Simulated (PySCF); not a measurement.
# CH5BClNSi (SMILES Cl[SiH2]B1CN1) at SVWN5/def2-SVP

Aim: the vertical ionisation energy of CH5BClNSi at SVWN5/def2-SVP, from 2 runs. The job is set up through a Python script.

The results are computed with PySCF 2.14.0.

## (1) The system as given

CH5BClNSi: 10 atoms, total charge 0, spin state singlet. SMILES: `Cl[SiH2]B1CN1`. Geometry: relaxed at PBE0-D4/def2-TZVP. This is one conformer, not always the lowest.

Bond lengths: Cl1–Si2 2.066 Å, Si2–B3 1.984 Å, B3–C4 1.572 Å, B3–N5 1.343 Å, C4–N5 1.458 Å, Si2–H6 1.485 Å, Si2–H7 1.484 Å, C4–H8 1.089 Å, C4–H9 1.089 Å, N5–H10 1.003 Å. Some angles: Cl1–Si2–B3 108.7°, Si2–B3–C4 154.0°, Si2–B3–N5 146.6°, C4–B3–N5 59.4°, B3–C4–N5 52.5°, B3–N5–C4 68.1°, Cl1–Si2–H6 107.7°, Cl1–Si2–H7 107.1°, B3–Si2–H6 110.8°, B3–Si2–H7 113.6°.

## (2) The energy at SVWN5/def2-SVP

calc.py

```python
from pyscf import gto, dft

mol = gto.Mole()
mol.atom = '''
Cl  -2.381800   1.619200  -1.070000
Si  -0.539200   1.706100  -0.140500
B    0.179300  -0.136900   0.017800
C    0.082800  -1.664900   0.373000
N    1.240900  -0.943600  -0.141600
H   -0.738000   2.312500   1.200700
H    0.316200   2.609800  -0.950000
H   -0.399000  -2.366300  -0.305900
H    0.136600  -2.009000   1.404500
H    2.185400  -1.177900  -0.384900
'''
mol.verbose = 3
mol.basis = 'def2-svp'
mol.charge = 0
mol.max_memory = 1860
mol.build()

myscf = dft.RKS(mol, xc='svwn')
myscf.conv_tol = 1e-10
myscf.grids.level = 4
myscf.kernel()
if not myscf.converged:
    myscf = myscf.newton().run(myscf.mo_coeff, myscf.mo_occ)

e_tot = myscf.e_tot
print('E(%s) = %.9f' % ('SVWN5', e_tot))
```

The run is started by

```sh
OMP_NUM_THREADS=1 python calc.py
```

The program printed:

```text
converged SCF energy = -866.355054428774
E(SVWN5) = -866.355054429
```

It took 12 s on 1 thread of Arm Neoverse V2, shared host; peak memory 0.35 GiB.

## (3) The doublet cation at the same level

calc.py

```python
from pyscf import gto, dft

mol = gto.M(
    atom='''
Cl    -4.500950     3.059845    -2.022007
Si    -1.018940     3.224062    -0.265507
B      0.338828    -0.258704     0.033637
C      0.156469    -3.146205     0.704868
N      2.344961    -1.783146    -0.267585
H     -1.394618     4.369992     2.268994
H      0.597531     4.931807    -1.795240
H     -0.754001    -4.471659    -0.578067
H      0.258137    -3.796460     2.654120
H      4.129807    -2.225908    -0.727356
''',
    unit='bohr',
    verbose=3,
    charge=1,
    spin=1,
    basis='def2-svp',
    max_memory=1860,
)

calc0 = dft.UKS(mol)
calc0.xc = 'svwn'
calc0.conv_tol = 1e-10
calc0.grids.level = 4
calc0.kernel()
if not calc0.converged:
    calc0 = calc0.newton().run(calc0.mo_coeff, calc0.mo_occ)

e_final = calc0.e_tot
print('Final energy', e_final)
```

The run is started by

```sh
OMP_NUM_THREADS=1 python calc.py
```

The program printed:

```text
WARN: HOMO -0.453816044985664 >= LUMO -0.453262609879073

WARN: HOMO -0.455168015156885 >= LUMO -0.454403698238005

WARN: HOMO -0.455314671391365 >= LUMO -0.454420654083783

WARN: HOMO -0.455803473434747 >= LUMO -0.455233573688179

WARN: HOMO -0.455918267176119 >= LUMO -0.455190107107075

WARN: HOMO -0.455802986953292 >= LUMO -0.455409548742834

WARN: HOMO -0.45591686293519 >= LUMO -0.455440842910614

WARN: HOMO -0.455950505045934 >= LUMO -0.45551413047564

WARN: HOMO -0.455962790862951 >= LUMO -0.455474123148505

WARN: HOMO -0.455935512261023 >= LUMO -0.455453376091893

WARN: HOMO -0.455952737664146 >= LUMO -0.455487482969695

WARN: HOMO -0.455910190386238 >= LUMO -0.455506693696212

WARN: HOMO -0.455903296413773 >= LUMO -0.455526178591565

WARN: HOMO -0.455898688559491 >= LUMO -0.455533098713159

WARN: HOMO -0.455900155701312 >= LUMO -0.455531655510402

WARN: HOMO -0.455902151599561 >= LUMO -0.455536673054206

WARN: HOMO -0.455906288780769 >= LUMO -0.455539774815653

WARN: HOMO -0.455906382602363 >= LUMO -0.455539632917438

WARN: HOMO -0.455905964664004 >= LUMO -0.45553964809879

WARN: HOMO -0.455906534872638 >= LUMO -0.455539857201605

WARN: HOMO -0.455906505938646 >= LUMO -0.45553978898035

WARN: HOMO -0.455906564406934 >= LUMO -0.455539710905295

SCF not converged.
SCF energy = -866.004810804191 after 50 cycles  <S^2> = 0.75129409  2S+1 = 2.0012937

WARN: HOMO -0.455895323712147 >= LUMO -0.455535902515044

converged SCF energy = -866.004810847624  <S^2> = 0.75129402  2S+1 = 2.0012936
Final energy -866.0048108476242
```

Wall time 62 s (1 thread of Arm Neoverse V2, shared host); peak memory 0.38 GiB.

## (4) Outcome

Level: SVWN5/def2-SVP.

| quantity | value |
| --- | --- |
| singlet CH5BClNSi: total energy | -866.35505 Eh |
| singlet CH5BClNSi: dipole moment | 3.04 D |
| singlet CH5BClNSi: HOMO energy | -6.65 eV |
| singlet CH5BClNSi: LUMO energy | -1.95 eV |
| singlet CH5BClNSi: HOMO–LUMO gap | 4.70 eV |
| doublet cation: total energy | -866.00481 Eh |
| doublet cation: HOMO energy (highest over α and β) | -12.41 eV |
| doublet cation: LUMO energy (lowest over α and β) | -12.40 eV |
| doublet cation: ⟨S²⟩ | 0.751 |
| vertical ionisation energy (to the doublet cation) | 9.531 eV |

What this shows: Removing an electron at fixed nuclei costs 9.53 eV (920 kJ/mol). The negative HOMO energy of the first species, 6.65 eV, lies 2.89 eV below that difference. Mulliken charges (singlet CH5BClNSi) run from -0.21 on Cl1 to +0.21 on Si2. Mulliken charges (doublet cation) run from -0.08 on B3 to +0.26 on Si2.
